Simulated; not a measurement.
# Nb2Br: a trial structure relaxed, part 2 of 2

Aim: relax Nb2Br from this start, 3R molybdenite type (R3m, No. 160), and see where it ends.

DFT PBE, scalar-relativistic, plane waves, PAW. Earlier steps stand in the parts before.

## (4) Relaxing cell and atoms

input.yaml

```yaml
crystal:
  lattice:
    - [1.6706043769, 0.9645238867, 6.2985261172]
    - [-1.6706043769, 0.9645238867, 6.2985261172]
    - [0.0, -1.9290477734, 6.2985261172]
  atoms:
    - { symbol: Nb, position: [0.215632158, 0.215632158, 0.215632158] }
    - { symbol: Nb, position: [0.4503545596, 0.4503545596, 0.4503545596] }
    - { symbol: Br, position: [0.0007132824, 0.0007132824, 0.0007132824] }
basis:
  ecutwfc: 420
kpoints:
  mp_grid: { grid: [18, 18, 18] }
hamiltonian:
  xc: pbe
scf:
  occupations: { method: gaussian, width: 0.1 }
output:
  forces: true
  stress: true
  eigenvalues: true
relax:
  adjacent_minimum: "off"
  f_tol: 0.01
  max_steps: 80
  cell: { stress_tol: 0.05 }
```

The run is started by

```
$ dft run input.yaml --threads 1 --pin off --max-ram 2560MiB --backend cpu --events-out ev --progress --plain --runs-dir out
```

What it wrote:

```text
Warning: RAYON_NUM_THREADS=1 ignored (pool sized by the plan → 1); use --threads N
basis.fft_grid_basis auto: the FFT boxes are laid along the combinations [[1, 0, -1], [0, 1, -1], [0, 0, 1]] of the cell's own vectors, 3.341, 3.341 and 6.587 Å long. The dense box has 24×24×45 points. Along the cell's own vectors, as sized, it would have 45×45×45, 3.52 times as many. Of the 6 symmetry operations that the crystal satisfies within crystal.symmetry.tolerance (time reversal apart; of a slab, those that keep its plane) the dense box along the cell's own vectors carries 6, and the one as laid loses 4 of those. basis.fft_grid_basis: typed keeps the cell's own vectors: state it where this run's energies or levels are differenced outside the engine with another run's, or held beside a run that keeps those vectors.
[... 9 set-up lines as earlier in the session ...]
Crystal: 3 atoms, lattice volume = 60.894 Å³
Basis set: ecut = 420 eV, 1209 PW (Γ), FFT grids on a1−a3, a2−a3, a3, exchange–correlation on 48×48×90 points (8 copies of the dense FFT grid, shifted against one another)
Bands: 21, of which v1, the nominal top of the filled ones, is band 17 counted from 1 (16 counted from 0)
[... 2 set-up lines as earlier in the session ...]
k-points: 580 of 5832 (time reversal used)
[... 8 set-up lines as earlier in the session ...]
SCF iter   1: F=—  HF=-11887.424895 eV  |F-HF|=—  |Δ(HF+E_count)|=         —  Δρ=7.36e-3  dr2=4.41e-2  ethr=1.77e-3  ⟨swp⟩=5.9  Hψ=58136  notcnv=0
preconditioner: auto → Kerker (q_TF=auto, 2.463 Å⁻¹)  [metal: Δε(μ)=0.001 eV  Ē_g=6.511 eV  σ=0.100 eV  W_gap=0.00  n_scr=16 (ndim 8)  ℏωp=19.6 eV  f_vac=0.000  D(μ)=2.17/eV (n_scr^D=16)]
SCF iter   2: F=—  HF=-11887.419725 eV  |F-HF|=—  |Δ(HF+E_count)|=   5.17e-3  Δρ=4.16e-3  dr2=1.59e-2  ethr=1.34e-4  ⟨swp⟩=1.2  Hψ=17001  notcnv=0
SCF iter   3: F=—  HF=-11887.417227 eV  |F-HF|=—  |Δ(HF+E_count)|=   2.50e-3  Δρ=6.24e-4  dr2=5.04e-4  ethr=4.81e-5  ⟨swp⟩=2.1  Hψ=15926  notcnv=0
SCF iter   4: F=—  HF=-11887.417135 eV  |F-HF|=—  |Δ(HF+E_count)|=   9.20e-5  Δρ=1.81e-4  dr2=7.33e-5  ethr=1.53e-6  ⟨swp⟩=2.1  Hψ=16099  notcnv=0
SCF iter   5: F=—  HF=-11887.417115 eV  |F-HF|=—  |Δ(HF+E_count)|=   1.90e-5  Δρ=7.67e-5  dr2=9.08e-6  ethr=2.22e-7  ⟨swp⟩=2.3  Hψ=16492  notcnv=0  defer=1
SCF iter   6: F=—  HF=-11887.417114 eV  |F-HF|=—  |Δ(HF+E_count)|=   1.77e-6  Δρ=2.51e-5  dr2=9.72e-7  ethr=2.75e-8  ⟨swp⟩=2.3  Hψ=17251  notcnv=0  defer=1
SCF iter   7: F=-11887.417114 eV  HF=-11887.417114 eV  |F-HF|=2.57e-8  |Δ(HF+E_count)|=   8.22e-8  Δρ=6.65e-6  dr2=5.91e-8  ethr=3.03e-10  ⟨swp⟩=5.7  Hψ=56798  notcnv=0
SCF 1 converged in 7 iterations: F = -11887.417114 eV  dr2 = 5.91e-8
relax step   1: F+E_penalty+E_count = -11887.41711362 eV  Δ(F+E_penalty+E_count) = +0.000e0 eV  max|allowed force component| = 9.550e-2 eV/Å  Δτ_max = 0.0000 Å  P = -0.023 GPa  Ω = 60.894 Å³  (7 SCF iters, dr2 threshold 1.00e-7 eV, accepted)
Crystal: 3 atoms, lattice volume = 60.438 Å³
Basis set: ecut = 420 eV, 1215 PW (Γ), FFT grids on a1−a3, a2−a3, a3, exchange–correlation on 48×48×90 points (8 copies of the dense FFT grid, shifted against one another)
[... 2 set-up lines as earlier in the session ...]
iter 1 solved again at ethr=3.32e-6 eV; its pass at ethr=3.10e-3 eV (dr2=1.09e-3 eV) is discarded
SCF iter   1: F=—  HF=-11887.413126 eV  |F-HF|=—  |Δ(HF+E_count)|=         —  Δρ=1.47e-3  dr2=1.00e-3  ethr=3.32e-6  ⟨swp⟩=2.0  Hψ=80675  notcnv=0
preconditioner: auto → Kerker (q_TF=auto, 2.467 Å⁻¹)  [metal: Δε(μ)=0.002 eV  Ē_g=6.547 eV  σ=0.100 eV  W_gap=0.01  n_scr=16 (ndim 8)  ℏωp=19.7 eV  f_vac=0.000  D(μ)=2.38/eV (n_scr^D=22)]
SCF iter   2: F=—  HF=-11887.413014 eV  |F-HF|=—  |Δ(HF+E_count)|=   1.12e-4  Δρ=8.57e-4  dr2=3.82e-4  ethr=3.05e-6  ⟨swp⟩=1.0  Hψ=12180  notcnv=0
SCF iter   3: F=—  HF=-11887.412960 eV  |F-HF|=—  |Δ(HF+E_count)|=   5.47e-5  Δρ=1.36e-4  dr2=2.01e-5  ethr=1.16e-6  ⟨swp⟩=2.8  Hψ=19660  notcnv=0
SCF iter   4: F=—  HF=-11887.412951 eV  |F-HF|=—  |Δ(HF+E_count)|=   8.73e-6  Δρ=3.50e-5  dr2=2.08e-6  ethr=6.08e-8  ⟨swp⟩=2.7  Hψ=17772  notcnv=0
iter 5 did not close the SCF: its close was put off for the readings that it lacked (scf_convergence_deferred on its scf_iter line)
SCF iter   5: F=-11887.412950 eV  HF=-11887.412951 eV  |F-HF|=1.88e-7  |Δ(HF+E_count)|=   2.27e-7  Δρ=9.48e-6  dr2=2.39e-7  ethr=6.31e-9  ⟨swp⟩=2.6  Hψ=16751  notcnv=0
SCF iter   6: F=-11887.412951 eV  HF=-11887.412951 eV  |F-HF|=1.65e-8  |Δ(HF+E_count)|=   3.88e-8  Δρ=3.61e-6  dr2=2.40e-8  ethr=7.24e-10  ⟨swp⟩=3.7  Hψ=45957  notcnv=0
SCF 2 converged in 6 iterations: F = -11887.412951 eV  dr2 = 2.40e-8
relax step   2: F+E_penalty+E_count = -11887.41295059 eV  Δ(F+E_penalty+E_count) = +4.163e-3 eV  max|allowed force component| = 2.591e-1 eV/Å  Δτ_max = 0.0114 Å  P = +0.065 GPa  Ω = 60.438 Å³  energy of the carried Pulay correction = +6.712e-5 eV  (6 SCF iters, dr2 threshold 3.00e-7 eV, rejected (line search))
Crystal: 3 atoms, lattice volume = 60.776 Å³
iter 1 solved again at ethr=1.66e-6 eV; its pass at ethr=3.10e-3 eV (dr2=5.47e-4 eV) is discarded
SCF iter   1: F=—  HF=-11887.417935 eV  |F-HF|=—  |Δ(HF+E_count)|=         —  Δρ=1.08e-3  dr2=5.50e-4  ethr=1.66e-6  ⟨swp⟩=2.0  Hψ=80692  notcnv=0
preconditioner: auto → Kerker (q_TF=auto, 2.464 Å⁻¹)  [metal: Δε(μ)=0.003 eV  Ē_g=6.547 eV  σ=0.100 eV  W_gap=0.02  n_scr=16 (ndim 8)  ℏωp=19.6 eV  f_vac=0.000  D(μ)=2.28/eV (n_scr^D=22)]
SCF iter   2: F=—  HF=-11887.417871 eV  |F-HF|=—  |Δ(HF+E_count)|=   6.35e-5  Δρ=6.31e-4  dr2=2.11e-4  ethr=1.66e-6  ⟨swp⟩=1.0  Hψ=12180  notcnv=0
SCF iter   3: F=—  HF=-11887.417840 eV  |F-HF|=—  |Δ(HF+E_count)|=   3.10e-5  Δρ=1.01e-4  dr2=1.11e-5  ethr=6.39e-7  ⟨swp⟩=2.9  Hψ=20196  notcnv=0
SCF iter   4: F=—  HF=-11887.417833 eV  |F-HF|=—  |Δ(HF+E_count)|=   7.63e-6  Δρ=2.63e-5  dr2=1.14e-6  ethr=3.37e-8  ⟨swp⟩=2.5  Hψ=17826  notcnv=0
SCF iter   5: F=—  HF=-11887.417832 eV  |F-HF|=—  |Δ(HF+E_count)|=   1.97e-7  Δρ=8.21e-6  dr2=1.60e-7  ethr=3.47e-9  ⟨swp⟩=2.6  Hψ=18506  notcnv=0
SCF iter   6: F=—  HF=-11887.417832 eV  |F-HF|=—  |Δ(HF+E_count)|=   2.65e-8  Δρ=2.84e-6  dr2=1.56e-8  ethr=4.85e-10  ⟨swp⟩=2.0  Hψ=15201  notcnv=0
SCF iter   7: F=—  HF=-11887.417832 eV  |F-HF|=—  |Δ(HF+E_count)|=   2.65e-9  Δρ=8.28e-7  dr2=7.63e-10  ethr=4.73e-11  ⟨swp⟩=2.0  Hψ=16297  notcnv=0
SCF iter   8: F=—  HF=-11887.417832 eV  |F-HF|=—  |Δ(HF+E_count)|=  4.00e-11  Δρ=2.19e-7  dr2=4.17e-11  ethr=2.31e-12  ⟨swp⟩=2.0  Hψ=15938  notcnv=0
SCF iter   9: F=-11887.417832 eV  HF=-11887.417832 eV  |F-HF|=0.00e0  |Δ(HF+E_count)|=  3.64e-12  Δρ=6.00e-8  dr2=3.26e-12  ethr=1.00e-12  ⟨swp⟩=6.0  Hψ=53309  notcnv=0
SCF 3 converged in 9 iterations: F = -11887.417832 eV  dr2 = 3.26e-12
relax step   3: F+E_penalty+E_count = -11887.41783237 eV  Δ(F+E_penalty+E_count) = -7.188e-4 eV  max|allowed force component| = 9.250e-3 eV/Å  Δτ_max = 0.0032 Å  P = -0.005 GPa  Ω = 60.776 Å³  energy of the carried Pulay correction = +1.734e-5 eV  (9 SCF iters, accepted)
[... 1 set-up line as earlier in the session ...]
iter 1 solved again at ethr=6.74e-9 eV; its pass at ethr=3.10e-3 eV (dr2=2.23e-6 eV) is discarded
SCF iter   1: F=—  HF=-11887.417824 eV  |F-HF|=—  |Δ(HF+E_count)|=         —  Δρ=4.49e-6  dr2=1.51e-9  ethr=6.74e-9  ⟨swp⟩=4.5  Hψ=102925  notcnv=0
preconditioner: auto → Kerker (q_TF=auto, 2.464 Å⁻¹)  [metal: Δε(μ)=0.001 eV  Ē_g=6.548 eV  σ=0.100 eV  W_gap=0.01  n_scr=16 (ndim 8)  ℏωp=19.6 eV  f_vac=0.000  D(μ)=2.29/eV (n_scr^D=22)]
SCF iter   2: F=—  HF=-11887.417817 eV  |F-HF|=—  |Δ(HF+E_count)|=   6.66e-6  Δρ=2.38e-6  dr2=4.10e-10  ethr=4.57e-12  ⟨swp⟩=2.9  Hψ=23873  notcnv=0
iter 3 did not close the SCF: its close was put off for the readings that it lacked (scf_convergence_deferred on its scf_iter line)
SCF iter   3: F=-11887.417817 eV  HF=-11887.417817 eV  |F-HF|=5.46e-12  |Δ(HF+E_count)|=  9.28e-10  Δρ=2.10e-7  dr2=7.67e-12  ethr=1.24e-12  ⟨swp⟩=2.9  Hψ=23654  notcnv=0
iter 4 did not close the SCF: its close was put off for the readings that it lacked (scf_convergence_deferred on its scf_iter line)
SCF iter   4: F=-11887.417817 eV  HF=-11887.417817 eV  |F-HF|=5.46e-12  |Δ(HF+E_count)|=  1.09e-11  Δρ=6.79e-8  dr2=1.30e-12  ethr=1.00e-12  ⟨swp⟩=1.0  Hψ=12180  notcnv=0
iter 5 did not close the SCF: its close was put off for the readings that it lacked (scf_convergence_deferred on its scf_iter line)
SCF iter   5: F=-11887.417817 eV  HF=-11887.417817 eV  |F-HF|=1.82e-12  |Δ(HF+E_count)|=  1.82e-12  Δρ=9.40e-9  dr2=6.48e-14  ethr=1.00e-12  ⟨swp⟩=1.0  Hψ=12180  notcnv=0
iter 6 did not close the SCF: its close was put off for the readings that it lacked (scf_convergence_deferred on its scf_iter line)
SCF iter   6: F=-11887.417817 eV  HF=-11887.417817 eV  |F-HF|=0.00e0  |Δ(HF+E_count)|=    0.00e0  Δρ=1.77e-9  dr2=3.66e-15  ethr=1.00e-12  ⟨swp⟩=1.0  Hψ=12180  notcnv=0
SCF iter   7: F=-11887.417817 eV  HF=-11887.417817 eV  |F-HF|=3.64e-12  |Δ(HF+E_count)|=  3.64e-12  Δρ=5.89e-10  dr2=2.14e-16  ethr=1.00e-12  ⟨swp⟩=3.3  Hψ=38151  notcnv=0
SCF 4 converged in 7 iterations: F = -11887.417817 eV  dr2 = 2.14e-16
relax step   4: F+E_penalty+E_count = -11887.41781695 eV  Δ(F+E_penalty+E_count) = +1.542e-5 eV  max|allowed force component| = 9.248e-3 eV/Å  Δτ_max = 0.0000 Å  P = -0.005 GPa  Ω = 60.776 Å³  stress off target by 7.87e-3 GPa  SCF on the basis re-selected at this cell (its energy is not comparable with the rows above)  (7 SCF iters)
basis re-selected at this cell: Δ(F+E_penalty+E_count) = +1.542e-5 eV, ΔP = +0.000 GPa vs the last step (what re-selecting the basis moved, of the pressure what is left beyond the Pulay correction that the steps carried, after the strain that the cell walked since its last selection, with what the two solves' SCF thresholds leave and, on support functions, any second-order correction that the steps lacked; it is no measure of the basis error at this ecutwfc). This SCF's stress stands 7.87e-3 GPa from its target on what of the cell is left free (relax.cell.stress_tol is 5.00e-2 GPa) and its largest allowed force component is 9.25e-3 eV/Å (relax.f_tol is 1.00e-2 eV/Å): within both
SCF converged after 7 iterations
Free energy (F): -11887.417817 eV
Harris-Foulkes:  -11887.417817 eV  (|F-HF|=3.64e-12)
Internal energy: -11887.406383 eV  (E = F + TS)
E sigma→0 (E₀):  -11887.412100 eV
Entropy (-TS):   -0.011434 eV (-3.811 meV/atom)
Fermi energy:    14.026870 eV
--- Per-component energies (eV) ---
  E_band       = -204.960160
  E_kinetic    = 921.667256
  E_local      = -2055.025178  (includes V_loc(G=0)·N_el)
  E_nonlocal   = 313.118305
  E_hartree    = 685.471486
  E_xc         = -614.320107
  E_vxc        = -527.988981  (∫ρ·V_xc dr)
  E_paw        = -8394.312492  (= ΣΔE_a)
  E_vpaw       = -227.674550  (= ΣTr[D̂ρ^β])
  E_aug_tail   = 0.000017  (compensation charges beyond the density's cutoff)
  E_ewald      = -2744.005670
  E_smearing   = -0.011434  (= −TS)
  E_closure    = -0.000000  (closes the sum)
  Σ components = -11887.417817   (vs F -11887.417817, Δ=0.00e0)
--- Forces (eV/Å), atoms counted from 1 ---
  atom   1  Nb     0.00000000    -0.00000000    -0.00270991
  atom   2  Nb     0.00000000     0.00000000     0.00924802
  atom   3  Br    -0.00000000     0.00000000    -0.00653812
  max |Σ_I F_I| component: 1.44e-8 eV/Å
--- Stress (GPa, compression-positive) ---
       -0.007866       0.000000       0.000000
        0.000000      -0.007866      -0.000000
        0.000000      -0.000000       0.000033
  P = ⅓ Tr σ = -0.0052 GPa (-0.052 kbar)
--- Band table (eV; the first three rows and the last of 580) ---
  k-point 0: bands = ["-40.7856", "-40.4765", "-17.2863", "-16.7288", "-16.7288", "-16.3512", "-16.3512", "-16.3364", "-3.6763", "7.1618", "9.9340", "11.1780", "11.1780", "11.3765", "13.2784", "13.2784", "13.5502", "13.5502", "15.6351", "16.4597", "16.4597"]
  k-point 1: bands = ["-40.7826", "-40.4775", "-17.2841", "-16.7513", "-16.7343", "-16.3578", "-16.3505", "-16.3268", "-3.6496", "7.1825", "9.9805", "10.9985", "11.1385", "11.4235", "13.2532", "13.3120", "13.4790", "13.5978", "15.7179", "16.4361", "16.4512"]
  k-point 2: bands = ["-40.7740", "-40.4805", "-17.2783", "-16.8101", "-16.7498", "-16.3755", "-16.3485", "-16.3053", "-3.5716", "7.2442", "9.9839", "10.6794", "11.0286", "11.5369", "13.1035", "13.3815", "13.4203", "13.7641", "15.7450", "16.3965", "16.4367"]
  k-point 579: bands = ["-40.7854", "-40.4767", "-17.2741", "-16.7293", "-16.7293", "-16.3517", "-16.3508", "-16.3508", "-3.6440", "6.5659", "10.6655", "11.0933", "11.0933", "11.8597", "13.2573", "13.2573", "13.8013", "13.8013", "16.3302", "16.3302", "16.4561"]
--- Relaxed structure (3 steps of the walk, 2 accepted, 1 SCFs on fresh bases) ---
  F+E_penalty+E_count = -11887.41781695 eV   max|allowed force component| = 9.248e-3 eV/Å   (the final SCF, on the basis selected at the relaxed cell)
  cell:  # Å, volume = 60.7762 Å³
    - [1.6672752292774067, 0.962601802436505, 6.311433887036619]
    - [-1.6672752292774067, 0.962601802436505, 6.311433887036619]
    - [-1.0277778085999912e-33, -1.925203604873011, 6.311433887036619]
  atoms:
    - { symbol: Nb, position: [0.21580207146479397, 0.21580207146479397, 0.215802071464794] }
    - { symbol: Nb, position: [0.4502738782211781, 0.4502738782211781, 0.45027387822117815] }
    - { symbol: Br, position: [0.00062405031402789, 0.00062405031402789, 0.0006240503140278899] }
```

Wall time 4.2 min (1 thread of Intel Xeon Platinum 8488C (Sapphire Rapids), shared host); peak memory 0.99 GiB.

Step by step:

```csv
step,E - E(step 1) (eV/cell),largest force component (eV/Å),pressure (GPa),volume (Å³)
1,0.0000,0.0955,-0.02,60.89
2,0.0042,0.2591,0.07,60.44
3,-0.0007,0.0092,-0.01,60.78
4,-0.0007,0.0092,-0.01,60.78
```

Step 1 is the start. Step 4 repeats the geometry before it on a plane-wave basis chosen anew for that cell, so its energy need not be comparable with the rows above. Step 2 was tried and not accepted.

Lengths and angles in the start's conventional setting:

|  | before | after | change |
| --- | --- | --- | --- |
| a (Å) | 3.341 | 3.335 | -0.2 % |
| b (Å) | 3.341 | 3.335 | -0.2 % |
| c (Å) | 18.896 | 18.934 | +0.2 % |
| volume (Å³/atom) | 20.30 | 20.26 | -0.2 % |
| shortest distance (Å) | 2.682 | 2.685 | +0.1 % |
| space group (0.01 Å) | R3m | R3m | same |

The run keeps the 6 symmetry operations of the start, so it could not have lowered the symmetry.

## (5) The same system, input altered

input.yaml

```yaml
crystal:
  lattice:
    - [1.33382018, 0.77008144, 5.04914711]
    - [-1.33382018, 0.77008144, 5.04914711]
    - [0.0, -1.54016288, 5.04914711]
  atoms:
    - { symbol: Nb, position: [0.2158020715, 0.2158020715, 0.2158020715] }
    - { symbol: Nb, position: [0.4502738782, 0.4502738782, 0.4502738782] }
    - { symbol: Br, position: [0.0006240503, 0.0006240503, 0.0006240503] }
basis:
  ecutwfc: 420
kpoints:
  mp_grid: { grid: [18, 18, 18] }
hamiltonian:
  xc: pbe
scf:
  occupations: { method: gaussian, width: 0.1 }
  max_iter: 80
output:
  forces: true
  eigenvalues: true
  stress: true
```

The run is started by

```
$ dft run input.yaml --threads 1 --pin off --max-ram 2560MiB --backend cpu --events-out ev --progress --plain --runs-dir out
```

What it wrote:

```text
Warning: RAYON_NUM_THREADS=1 ignored (pool sized by the plan → 1); use --threads N
basis.fft_grid_basis auto: the FFT boxes are laid along the combinations [[1, 0, -1], [0, 1, -1], [0, 0, 1]] of the cell's own vectors, 2.668, 2.668 and 5.279 Å long. The dense box has 18×18×36 points. Along the cell's own vectors, as sized, it would have 36×36×36, 4.00 times as many. Of the 6 symmetry operations that the crystal satisfies within crystal.symmetry.tolerance (time reversal apart; of a slab, those that keep its plane) the dense box along the cell's own vectors carries 6, and the one as laid loses 4 of those. basis.fft_grid_basis: typed keeps the cell's own vectors: state it where this run's energies or levels are differenced outside the engine with another run's, or held beside a run that keeps those vectors.
[... 9 set-up lines as earlier in the session ...]
Crystal: 3 atoms, lattice volume = 31.117 Å³
Basis set: ecut = 420 eV, 611 PW (Γ), FFT grids on a1−a3, a2−a3, a3, exchange–correlation on 36×36×72 points (8 copies of the dense FFT grid, shifted against one another)
Bands: 21, of which v1, the nominal top of the filled ones, is band 17 counted from 1 (16 counted from 0)
[... 1 set-up line as earlier in the session ...]
Space group: R3m (ITA 160), of the structure as read, at distance tolerance 3.1e-5 Å
k-points: 580 of 5832 (time reversal used)
[... 8 set-up lines as earlier in the session ...]
SCF iter   1: F=—  HF=-11875.536168 eV  |F-HF|=—  |Δ(HF+E_count)|=         —  Δρ=1.03e-1  dr2=1.59e1  ethr=1.77e-3  ⟨swp⟩=6.7  Hψ=66412  notcnv=0
preconditioner: auto → Kerker (q_TF=auto, 2.755 Å⁻¹)  [metal: Δε(μ)=0.002 eV  Ē_g=20.426 eV  σ=0.100 eV  W_gap=0.01  n_scr=10 (ndim 8)  ℏωp=35.8 eV  f_vac=0.000  D(μ)=1.99/eV (n_scr^D=22)]
SCF iter   2: F=—  HF=-11873.477471 eV  |F-HF|=—  |Δ(HF+E_count)|=    2.06e0  Δρ=5.89e-2  dr2=5.29e0  ethr=1.77e-3  ⟨swp⟩=3.1  Hψ=25672  notcnv=0  defer=127
SCF iter   3: F=—  HF=-11872.365921 eV  |F-HF|=—  |Δ(HF+E_count)|=    1.11e0  Δρ=1.26e-2  dr2=1.04e-1  ethr=1.77e-3  ⟨swp⟩=4.0  Hψ=29756  notcnv=0  defer=145
SCF iter   4: F=—  HF=-11872.340475 eV  |F-HF|=—  |Δ(HF+E_count)|=   2.54e-2  Δρ=3.28e-3  dr2=3.27e-3  ethr=3.15e-4  ⟨swp⟩=2.3  Hψ=22502  notcnv=0  defer=191
SCF iter   5: F=—  HF=-11872.340289 eV  |F-HF|=—  |Δ(HF+E_count)|=   1.86e-4  Δρ=1.01e-3  dr2=3.65e-4  ethr=9.92e-6  ⟨swp⟩=2.8  Hψ=20730  notcnv=0  defer=191
SCF iter   6: F=—  HF=-11872.340264 eV  |F-HF|=—  |Δ(HF+E_count)|=   2.52e-5  Δρ=2.10e-4  dr2=2.26e-5  ethr=1.10e-6  ⟨swp⟩=2.4  Hψ=16920  notcnv=0  defer=191
SCF iter   7: F=—  HF=-11872.340259 eV  |F-HF|=—  |Δ(HF+E_count)|=   5.54e-6  Δρ=3.09e-5  dr2=2.61e-7  ethr=6.84e-8  ⟨swp⟩=2.1  Hψ=17805  notcnv=0  defer=191
SCF iter   8: F=-11872.340259 eV  HF=-11872.340259 eV  |F-HF|=4.34e-9  |Δ(HF+E_count)|=   3.09e-8  Δρ=6.74e-6  dr2=1.16e-8  ethr=3.03e-10  ⟨swp⟩=10.0  Hψ=68418  notcnv=0
SCF 1 converged in 8 iterations: F = -11872.340259 eV  dr2 = 1.16e-8
SCF converged after 8 iterations
Free energy (F): -11872.340259 eV
Harris-Foulkes:  -11872.340259 eV  (|F-HF|=4.34e-9)
Internal energy: -11872.331363 eV  (E = F + TS)
E sigma→0 (E₀):  -11872.335811 eV
Entropy (-TS):   -0.008896 eV (-2.965 meV/atom)
Fermi energy:    30.150683 eV
--- Per-component energies (eV) ---
  E_band       = 280.564019
  E_kinetic    = 1018.835369
  E_local      = -1227.962406  (includes V_loc(G=0)·N_el)
  E_nonlocal   = 331.313458
  E_hartree    = 482.714252
  E_xc         = -643.649210
  E_vxc        = -567.442446  (∫ρ·V_xc dr)
  E_paw        = -8403.575751  (= ΣΔE_a)
  E_vpaw       = -239.607706  (= ΣTr[D̂ρ^β])
  E_aug_tail   = 0.000019  (compensation charges beyond the density's cutoff)
  E_ewald      = -3430.007093
  E_smearing   = -0.008896  (= −TS)
  E_closure    = -0.000000  (closes the sum)
  Σ components = -11872.340259   (vs F -11872.340259, Δ=0.00e0)
--- Forces (eV/Å), atoms counted from 1 ---
  atom   1  Nb    -0.00000000     0.00000000     9.49785784
  atom   2  Nb     0.00000000    -0.00000000    -9.58160498
  atom   3  Br     0.00000000    -0.00000000     0.08355150
  max |Σ_I F_I| component: 1.96e-4 eV/Å
--- Stress (GPa, compression-positive) ---
      276.882404       0.000000       0.000000
        0.000000     276.882404       0.000000
        0.000000       0.000000     303.679034
  P = ⅓ Tr σ = 285.8146 GPa (2858.146 kbar)
--- Band table (eV; the first three rows and the last of 580) ---
  k-point 0: bands = ["-26.1955", "-23.4924", "-3.9246", "-0.7180", "-0.7180", "0.6451", "1.1098", "1.1098", "8.0027", "20.9378", "23.1691", "25.5465", "26.2483", "26.2483", "26.8197", "26.8197", "29.1702", "29.1702", "33.6903", "33.6903", "34.7096"]
  k-point 1: bands = ["-26.1655", "-23.4936", "-3.8990", "-0.9481", "-0.7608", "0.7766", "1.0256", "1.1149", "8.0895", "20.8962", "23.2449", "25.5769", "26.0211", "26.1936", "26.9146", "27.0158", "28.8013", "29.0852", "33.4041", "33.7309", "35.0023"]
  k-point 2: bands = ["-26.0769", "-23.4987", "-3.8284", "-1.4580", "-0.8791", "0.7489", "1.0541", "1.1251", "8.3312", "20.7834", "23.4555", "25.1423", "25.7122", "26.1172", "27.1467", "27.4454", "28.3233", "28.9436", "32.9351", "33.7742", "34.8491"]
  k-point 579: bands = ["-26.1870", "-23.5086", "-3.5452", "-0.7259", "-0.7259", "-0.0984", "1.1214", "1.1214", "8.7173", "19.6788", "22.3622", "25.6842", "25.6842", "27.0446", "27.0446", "28.2824", "29.9026", "29.9026", "33.2754", "33.2754", "36.1503"]
```

Run time: 32 s. Hardware: 1 thread of Intel Xeon Platinum 8488C (Sapphire Rapids), shared host; peak memory 0.66 GiB.

## (6) Checking the result

The run converged and reported no error. It gives a pressure of 286 GPa and a largest force of 9.6 eV/Å, far from the sound run.

All distances are much too short, so cores begin to overlap. The shortest distance in the input is 2.15 Å, between atoms 1 (Nb) and 2 (Nb).

Fix: restore the intended size.

| run | ending | energy change | pressure (GPa) | gap (eV) | force (eV/Å) | cycles | time |
| --- | --- | --- | --- | --- | --- | --- | --- |
| step 4 | converged | 0 | 0.0 | 0.00 | 0.01 | - | 4.2 min |
| altered | converged | +5.03 eV/atom | 285.8 | 0.00 | 9.58 | 8 | 32 s |

Changing the structure moves the energy by +5.03 eV/atom, and the pressure goes from 0.0 to 285.8 GPa and the largest force goes from 0.01 to 9.58 eV/Å.

## (7) Results

The summary covers parts 1 to 2. Changes of volume or cell count from the first structure of part 1.

Formation energies count from the elements, computed with the same settings in runs not shown here.

| quantity | value |
| --- | --- |
| cell (conventional) | a = 3.335 Å, b = 3.335 Å, c = 18.934 Å, α = 90.00°, β = 90.00°, γ = 120.00° |
| space group | R3m (No. 160) |
| volume | 20.26 Å³/atom |
| gap on the mesh | none (metal) |
| formation energy from the elements | +0.113 eV/atom |

What this shows: The space group stayed R3m, and from the first guess the volume went from 19.10 to 20.26 Å³/atom. The formation energy of +0.11 eV/atom is positive, so the elements lie lower than this structure; another structure of the compound can lie lower. Spin polarisation is off in the runs that give these values; a magnetic solution could lie lower.
